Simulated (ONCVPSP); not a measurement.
**An ONCV potential for gallium, from input to tests**

Aim: build the potential from the settings below, then test how well it stands in for the atom: other configurations, scattering, ghost states and the plane-wave cutoff that it needs.

Program: ONCVPSP 4.0.1.1 (patched build). Reference atom: LDA (Perdew-Wang 92), scalar-relativistic, spherical and spin-unpolarised. All values are calculated.

## 1. The design

Typed settings, in words:

| Item | Value |
| --- | --- |
| element | gallium (Ga, Z = 31) |
| type | optimised norm-conserving Vanderbilt (ONCV) |
| frozen core | [Ar] |
| valence charge | 13 |
| reference configuration | 3d10 4s2 4p1 |
| partial waves | 4s: rc 1.75 bohr, ncon 4, nbas 7, qcut 4.2 1/bohr, 2 projectors, debl 2.2 Ha; 4p: rc 2.80 bohr, ncon 4, nbas 8, qcut 2.7 1/bohr, 2 projectors, debl 2.9 Ha; 3d: rc 0.75 bohr, ncon 4, nbas 8, qcut 17.6 1/bohr, 2 projectors, debl 1.5 Ha; f scattering state at 0.05 Ha: rc 2.20 bohr, ncon 3, nbas 6, qcut 5.8 1/bohr, 2 projectors, debl 1.3 Ha |
| local potential | polynomial inside 0.70 bohr (lpopt 5, dvloc0 1 Ha) |
| core correction | Teter function fitted to the true core (icmod 2), fcfact 0.7 |

The outer shells as boxes (Hund's rule for the drawing; the calculation is spin-unpolarised):

```
[Ar] core
3d [↑↓][↑↓][↑↓][↑↓][↑↓]
4s [↑↓]
4p [↑ ][  ][  ]
```

An earlier all-electron run gives the scale for the radii.

All-electron outer shells of the reference configuration (LDA (PZ), scalar-relativistic, ld1.x):

```csv
shell,level (eV),outermost node (bohr),outermost maximum (bohr)
3s,-147.43,0.27,0.56
3p,-98.65,0.24,0.56
3d,-19.40,–,0.53
4s,-9.17,0.81,1.87
4p,-2.74,0.87,2.53
```

## 2. Generating the potential

Ga.dat reads:

```
# ATOM AND REFERENCE CONFIGURATION
# atsym  z   nc   nv     iexc    psfile
  Ga 31.00    5    3  -001012      upf
#
#   n    l    f
    1    0    2.00
    2    0    2.00
    2    1    6.00
    3    0    2.00
    3    1    6.00
    3    2   10.00
    4    0    2.00
    4    1    1.00
#
# PSEUDOPOTENTIAL AND OPTIMIZATION
# lmax
    3
#
#   l,   rc,      ep,       ncon, nbas, qcut
    0    1.75    0.00    4    7    4.20
    1    2.80    0.00    4    8    2.70
    2    0.75    0.00    4    8   17.60
    3    2.20    0.05    3    6    5.80
#
# LOCAL POTENTIAL
# lloc, lpopt,  rc(5),   dvloc0
    4    5    0.70    1.00
#
# VANDERBILT-KLEINMAN-BYLANDER PROJECTORs
# l, nproj, debl
    0    2    2.20
    1    2    2.90
    2    2    1.50
    3    2    1.30
#
# MODEL CORE CHARGE
# icmod, fcfact, rcfact
    2    0.70    1.15
#
# LOG DERIVATIVE ANALYSIS
# epsh1, epsh2, depsh
   -2.00    5.00    0.02
#
# OUTPUT GRID
# rlmax, drl
    6.00    0.01
#
# TEST CONFIGURATIONS
# ncnf
    4
# nvcnf
#   n    l    f
    3
    3    2   10.00
    4    0    2.00
    4    1    0.00
#
    3
    3    2   10.00
    4    0    1.00
    4    1    0.00
#
    3
    3    2   10.00
    4    0    0.00
    4    1    0.00
#
    3
    3    2   10.00
    4    0    2.00
    4    1    0.50
#
```

Launch:

```sh
$ oncvpsp.x < Ga.dat > Ga.out
```

What the program wrote to Ga.out (without the consistency checks and plot data):

```text
ONCVPSP  (Optimized Norm-Conservinng Vanderbilt PSeudopotential)
scalar-relativistic version 4.0.1.1, modified

#   n    l    f        energy (Ha)
    1    0    2.00    -3.7523553E+02
    2    0    2.00    -4.6306341E+01
    2    1    6.00    -4.0358404E+01
    3    0    2.00    -5.4181433E+00
    3    1    6.00    -3.6256613E+00
    3    2   10.00    -7.1319787E-01
    4    0    2.00    -3.3700069E-01
    4    1    1.00    -1.0043957E-01

Reference configufation results
  iterations    30
  all-electron total energy (Ha)   -1.94112195D+03

Begin loop to  construct optimized pseudo wave functions
and semi-local pseudopoentials for all angular momenta

   Wellstate for l =  0  n =  6
     eigenvalue =   1.8630
     asymptotic potential =   2.3630
     half-point radius =  4.0797

Calculating optimized projector #   1

 for l=   0

    Fraction of norm inside rc  0.284363
    Optimizing pswf for qcut=   4.19 a_B^-1,  ecut=   8.79 Ha
    Residual kinetic energy error=  2.98D-04 Ha

    Energy error per electron        Cutoff
         Ha          eV             Ha
         0.01000     0.27211        5.11
         0.00100     0.02721        7.58
         0.00010     0.00272       13.56
         0.00001     0.00027       30.79

Calculating optimized projector #   2

 for l=   0

    Fraction of norm inside rc  0.107241
    Optimizing pswf for qcut=   4.19 a_B^-1,  ecut=   8.79 Ha
    Residual kinetic energy error=  1.32D-03 Ha

    Energy error per electron        Cutoff
         Ha          eV             Ha
         0.01000     0.27211        6.60
         0.00100     0.02721        9.91
         0.00010     0.00272       49.33
         0.00001     0.00027       58.94

   Wellstate for l =  1  n =  7
     eigenvalue =   2.7996
     asymptotic potential =   3.2996
     half-point radius =  4.8654

Calculating optimized projector #   1

 for l=   1

    Fraction of norm inside rc  0.412961
    Optimizing pswf for qcut=   2.70 a_B^-1,  ecut=   3.66 Ha
    Residual kinetic energy error=  2.51D-05 Ha

    Energy error per electron        Cutoff
         Ha          eV             Ha
         0.01000     0.27211        1.38
         0.00100     0.02721        2.19
         0.00010     0.00272        2.93
         0.00001     0.00027       12.95

Calculating optimized projector #   2

 for l=   1

    Fraction of norm inside rc  0.204609
    Optimizing pswf for qcut=   2.70 a_B^-1,  ecut=   3.66 Ha
    Residual kinetic energy error=  9.83D-02 Ha

    Energy error per electron        Cutoff
         Ha          eV             Ha
         0.01000     0.27211        5.33
         0.00100     0.02721       10.56
         0.00010     0.00272       31.84
         0.00001     0.00027       36.64

   Wellstate for l =  2  n =  4
     eigenvalue =   0.7868
     asymptotic potential =   1.2868
     half-point radius =  3.1831

Calculating optimized projector #   1

 for l=   2

    Fraction of norm inside rc  0.544343
    Optimizing pswf for qcut=  17.60 a_B^-1,  ecut= 154.94 Ha
    Residual kinetic energy error=  2.27D-04 Ha

    Energy error per electron        Cutoff
         Ha          eV             Ha
         0.01000     0.27211      120.84
         0.00100     0.02721      141.33
         0.00010     0.00272      216.61
         0.00001     0.00027      430.01

Calculating optimized projector #   2

 for l=   2

    Fraction of norm inside rc  0.056029
    Optimizing pswf for qcut=  17.60 a_B^-1,  ecut= 154.94 Ha
    Residual kinetic energy error=  3.93D-05 Ha

    Energy error per electron        Cutoff
         Ha          eV             Ha
         0.01000     0.27211      100.33
         0.00100     0.02721      127.26
         0.00010     0.00272      147.36
         0.00001     0.00027      204.58

   Wellstate for l =  3  n =  4
     eigenvalue =   0.0500
     asymptotic potential =   0.5500
     half-point radius = 47.5200

   Wellstate for l =  3  n =  5
     eigenvalue =   1.3500
     asymptotic potential =   1.8500
     half-point radius =  5.1314

Calculating optimized projector #   1

 for l=   3

    Fraction of norm inside rc  0.000004
    Optimizing pswf for qcut=   5.81 a_B^-1,  ecut=  16.86 Ha
    Residual kinetic energy error=  7.85D-10 Ha

    Energy error per electron        Cutoff
         Ha          eV             Ha
         0.01000     0.27211        0.01
         0.00100     0.02721        0.11
         0.00010     0.00272        0.30
         0.00001     0.00027        0.64

Calculating optimized projector #   2

 for l=   3

    Fraction of norm inside rc  0.155174
    Optimizing pswf for qcut=   5.81 a_B^-1,  ecut=  16.86 Ha
    Residual kinetic energy error=  1.32D-05 Ha

    Energy error per electron        Cutoff
         Ha          eV             Ha
         0.01000     0.27211        5.98
         0.00100     0.02721       10.45
         0.00010     0.00272       14.17
         0.00001     0.00027       17.40

Construct Vanderbilt / Kleinmman-Bylander projectors

B matrix Hermiticity error, ll=   0
   1   2   -1.1229E-04

  Orthonormal projector coefficients  1.1734E+01  1.1304E+00

B matrix Hermiticity error, ll=   1
   1   2    5.1685E-05

  Orthonormal projector coefficients  7.2350E+00  4.5852E-01

B matrix Hermiticity error, ll=   2
   1   2    2.1320E-04

  Orthonormal projector coefficients -2.3581E+01 -7.0045E+00

B matrix Hermiticity error, ll=   3
   1   2    7.2532E-08

  Orthonormal projector coefficients -9.8792E+00 -1.0371E+00

Model core correction analysis
  based on d2Exc/dn_idn_j

d2excae - all-electron derivatives

   -2.973360D-02   -6.328426D-03   -2.738461D-03
   -6.327771D-03   -2.962254D-02   -2.285251D-02
   -2.738262D-03   -2.284882D-02   -2.722911D-02

d2excps - pseudofunction derivatives with no core correction

   -5.026994D-02   -7.004480D-03   -3.084922D-03
   -7.003806D-03   -3.069972D-02   -2.311080D-02
   -3.084758D-03   -2.310725D-02   -2.718981D-02

rms 2nd derivative error    6.865300E-03

amplitude prefactor, scale prefactor
    4.9408    1.3994

d2excps - pseudofunction derivatives with core correction

   -3.465810D-02   -6.269210D-03   -2.784370D-03
   -6.268486D-03   -3.041787D-02   -2.300739D-02
   -2.784179D-03   -2.300383D-02   -2.715133D-02

rms 2nd derivative error    1.664952E-03

Pseudoatom total energy  -78.125256

Diagnostic tests using Vanderbilt-Kleinman-Bylander pseudopotentials
  1 or more projectors used as specified by nproj input data

   l    rcore       rmatch      e in        delta e   norm test  slope test

   0   1.7582998   1.8116856  -0.3370007  -0.0000012   1.0000291   0.9999937
   0   1.7582998   1.8116856   1.8629993   0.0000017   1.0002158   1.0002158

   1   2.8037251   2.8888522  -0.1004396  -0.0000002   1.0000024   1.0000075
   1   2.8037251   2.8888522   2.7995604   0.0000147   1.0000562   1.0000562

   2   0.7519339   0.7747642  -0.7131979   0.0000056   1.0002078   1.0001970
   2   0.7519339   0.7747642   0.7868021  -0.0000247   1.0004506   1.0004506

   3   2.2070704   2.2740819   0.0500000  -0.0000098   1.0000395   1.0000395
   3   2.2070704   2.2740819   1.3500000   0.0000290   0.9997013   0.9997013

 Testing for bound ghosts
   n   l    E NL Schr. Eq   E Basis Diag.   E Cutoff

       0                       -8.146986     60.26  WARNING - GHOST(-)
   1   0       -0.337002       -0.326976     60.26

   2   1       -0.100440       -0.097243     38.33

   3   2       -0.713192       -0.671667    608.34

 Testing for highly-localized positive-energy ghosts
       l    <radius>/rc     E Basis Diag.   E Cutoff

       1        0.290239        1.373162     38.33  WARNING - GHOST(+)

       3        0.355136        1.128856     43.25  WARNING - GHOST(+)

Test configuration 0

   n   l     f        eae           eps        diff
   1   0  2.0000 -375.23552841
   2   0  2.0000  -46.30634082
   2   1  6.0000  -40.35840439
   3   0  2.0000   -5.41814329
   3   1  6.0000   -3.62566127
   3   2 10.0000   -0.71319787   -0.71319230    5.57D-06
   4   0  2.0000   -0.33700069   -0.33700193   -1.24D-06
   4   1  1.0000   -0.10043957   -0.10043976   -1.85D-07

    Total energies and differences
      AE_ref= -1.94112195D+03  AE_tst= -1.94112195D+03  dif=  0.00D+00
      PS_ref= -7.81252555D+01  PS_tst= -7.81252555D+01  dif=  0.00D+00
      PSP excitation error=  0.00D+00

Test configuration 1

   n   l     f        eae           eps        diff
   1   0  2.0000 -375.54539847
   2   0  2.0000  -46.61323029
   2   1  6.0000  -40.66569455
   3   0  2.0000   -5.72570955
   3   1  6.0000   -3.93332765
   3   2 10.0000   -1.02004809   -1.01988618    1.62D-04
   4   0  2.0000   -0.61200832   -0.61240328   -3.95D-04

    Total energies and differences
      AE_ref= -1.94112195D+03  AE_tst= -1.94090577D+03  dif=  2.16D-01
      PS_ref= -7.81252555D+01  PS_tst= -7.79089435D+01  dif=  2.16D-01
      PSP excitation error= -1.31D-04

Test configuration 2

   n   l     f        eae           eps        diff
   1   0  2.0000 -375.99646883
   2   0  2.0000  -47.05440791
   2   1  6.0000  -41.10772807
   3   0  2.0000   -6.17060971
   3   1  6.0000   -4.37812580
   3   2 10.0000   -1.46049178   -1.45648467    4.01D-03
   4   0  1.0000   -0.97284790   -0.97359387   -7.46D-04

    Total energies and differences
      AE_ref= -1.94112195D+03  AE_tst= -1.94011573D+03  dif=  1.01D+00
      PS_ref= -7.81252555D+01  PS_tst= -7.71182529D+01  dif=  1.01D+00
      PSP excitation error= -7.88D-04

Test configuration 3

psatom: WARNING lschvkbb convergence error n,l,iter=   2   1   4
ea(ii),et,emin,emax -1.088995E-01 -1.197894E-01 -1.197894E-01 -1.197894E-01
run_config: WARNING for fully non-local PS atom, stg. 1
 WARNING no output for configuration 4

Test configuration 4

   n   l     f        eae           eps        diff
   1   0  2.0000 -375.37889071
   2   0  2.0000  -46.44867219
   2   1  6.0000  -40.50087951
   3   0  2.0000   -5.56075579
   3   1  6.0000   -3.76832011
   3   2 10.0000   -0.85559787   -0.85549592    1.02D-04
   4   0  2.0000   -0.46661556   -0.46671399   -9.84D-05
   4   1  0.5000   -0.21378435   -0.21385301   -6.87D-05

    Total energies and differences
      AE_ref= -1.94112195D+03  AE_tst= -1.94104413D+03  dif=  7.78D-02
      PS_ref= -7.81252555D+01  PS_tst= -7.80474131D+01  dif=  7.78D-02
      PSP excitation error= -2.14D-05
```

It took 4.3 s on 1 thread of Neoverse-V2, shared host.

All-electron and pseudo partial waves u(r) = r·R(r), from the program's wave files:

```
r (bohr)   3d AE   3d PS
   0.140  0.2812  0.1352
   0.280  0.7778  0.6778
   0.420  1.0445  1.1057
   0.560  1.0924  1.1269
   0.700  1.0256  1.0257
   0.840  0.9151  0.9150
   0.980  0.7960  0.7958
   1.120  0.6829  0.6827
   1.260  0.5814  0.5813
   1.400  0.4929  0.4928
   1.540  0.4168  0.4167
   1.680  0.3520  0.3519
   1.820  0.2970  0.2969
   1.960  0.2505  0.2505
   2.100  0.2113  0.2112
   2.240  0.1782  0.1782
   2.380  0.1503  0.1503
   2.520  0.1268  0.1267
   2.660  0.1069  0.1069
   2.800  0.0902  0.0902
   2.940  0.0761  0.0761
   3.080  0.0642  0.0642
   3.220  0.0542  0.0542
   3.360  0.0458  0.0458
   3.500  0.0386  0.0386
   3.640  0.0326  0.0326
```

Densities times 4π (e/bohr³); a dash where the program caps the true core:

```
r (bohr)  pseudo valence  true core  model core
   0.140            9.32          –       70.31
   0.420           69.35      70.11        46.5
   0.700           21.62      24.28       19.62
   0.980           6.889      4.805       4.803
   1.260           2.549     0.8313      0.5333
   1.540           1.175     0.1416    0.008895
   1.820          0.6443    0.02441    0.001548
   2.100          0.3888   0.004305    0.000138
   2.380          0.2455  0.0007756   6.741e-05
   2.660           0.158  0.0001424   8.153e-06
   2.940          0.1028  2.659e-05   6.967e-06
   3.220         0.06746   5.03e-06   8.577e-07
   3.500         0.04467   9.92e-07           0
```

## 3. Transferability, from the output's test configurations

1 test gave no usable energy difference (3d10 4s0 4p0).

Energies count from the reference configuration 3d10 4s2 4p1; the error is all-electron less pseudo.

```tsv
valence configuration	charge	ΔE all-electron (eV)	error AE − PS (meV)
3d10 4s2 4p0	+1	5.883	-3.6
3d10 4s1 4p0	+2	27.380	-21
3d10 4s2 4p0.5	+0.5	2.118	-0.6
```

## 4. Logarithmic derivatives

Taken from the files of the generation run. The phase is arctan(r·R′/R) of the radial function R, unwrapped, with energies in Ha. A pole is an energy at which the radial function vanishes at the test radius. The pseudo phase is shifted by a multiple of π to meet the all-electron one at the reference energy. Levels narrower than the energy grid can be missing from the poles. The last column is the largest difference on the grid between −0.5 and +0.5 Ha.

| channel | radius (bohr) | reference (Ha) | poles AE | poles PS | window around the reference with phases within 0.05 rad (Ha) | largest difference near zero (rad) |
| --- | --- | --- | --- | --- | --- | --- |
| s | 1.78 | -0.34 | 2.29 | 2.29 | below 4.6 | 0.000 |
| p | 2.84 | -0.10 | 0.52, 3.55 | 0.51, 1.37, 3.55 | below 1.1 | 0.002 |
| d | 0.76 | -0.71 | 4.14 | 4.14 | the whole range | 0.000 |
| f | 2.23 | 0.05 | 3.15 | 1.13, 3.24 | below 1.1 | 0.000 |

Phases (rad) along the scan:

```
E (Ha)    p AE    p PS    f AE    f PS
 -1.98   1.339   1.338   1.340   1.339
 -1.62   1.302   1.302   1.320   1.320
 -1.26   1.243   1.243   1.296   1.296
 -0.90   1.128   1.127   1.264   1.264
 -0.54   0.790   0.788   1.220   1.219
 -0.18  -0.619  -0.619   1.155   1.155
  0.18  -1.370  -1.371   1.050   1.050
  0.54  -1.581  -1.584   0.857   0.857
  0.90  -1.727  -1.740   0.433   0.432
  1.26  -1.959  -2.165  -0.365  -3.506
  1.62  -2.953  -5.861  -0.976  -4.117
  1.98  -4.238  -7.367  -1.253  -4.392
  2.34  -4.498  -7.639  -1.396  -4.533
  2.70  -4.598  -7.739  -1.487  -4.621
  3.06  -4.656  -7.797  -1.556  -4.685
  3.42  -4.698  -7.840  -1.619  -4.738
  3.78  -4.736  -7.878  -1.689  -4.790
  4.14  -4.775  -7.919  -1.792  -4.848
  4.50  -4.826  -7.976  -2.011  -4.923
  4.86  -4.913  -8.088  -2.844  -5.045
```

## 5. Plane-wave cutoff and ghosts

From the same output: the cutoffs (Ha) at which the residual kinetic energy of the hardest occupied pseudo-wave falls to 1 and 0.1 mHa per electron are 141 Ha and 217 Ha.

The program's own ghost test: GHOST(-) flagged for s at -221.7 eV; GHOST(+) flagged for p at 37.4 eV, f at 30.7 eV.

Cutoff (Ha) at which the first wave of each channel reaches a given error (Ha per electron):

```
  error     s     p      d    f
1.0e-02   5.1   1.4  120.8  0.0
3.2e-03   6.4   1.8  131.6  0.1
1.0e-03   7.6   2.2  141.3  0.1
3.2e-04   9.0   2.5  151.4  0.2
1.0e-04  13.6   2.9  216.6  0.3
3.2e-05  24.6   4.0  389.6  0.4
1.0e-05  30.8  13.0  430.0  0.6
```

## 6. Summary of results

| quantity | value |
| --- | --- |
| cutoffs for 1 and 0.1 mHa per electron, occupied waves | 141 Ha and 217 Ha |
| bound ghosts | s at -221.69 eV |
| GHOST(+) flags | p at 37 eV, f at 31 eV |
| largest test error (AE − PS) | -21 meV, for 3d10 4s1 4p0 (1 test unsolved) |
| largest phase difference near zero energy, channels read | 0.002 rad |
| rms error of d²Exc/dn², without and with the model core | 6.87 and 1.66 mHa |

In words: It has a bound ghost (s), a state that the atom doesn't have, and that rules the file out. The worst unpolarised test, 3d10 4s1 4p0, is off by 21 meV on 27.4 eV; by total energies transferability rates as good where solved. Atomic tests can pass in spite of a ghost, since they solve only for the levels asked. Of the tests 1 gave no usable energy difference, which is a warning in itself. The potential is very hard: the looser tolerance needs 141 Ha. At the looser tolerance the 3d wave is the slowest; 4s needs 8 Ha. Near zero energy the phases of the channels with partial waves agree within 0.002 rad. The program also flags highly localised states, GHOST(+) (p, f). All of this concerns the isolated atom, not yet a solid.
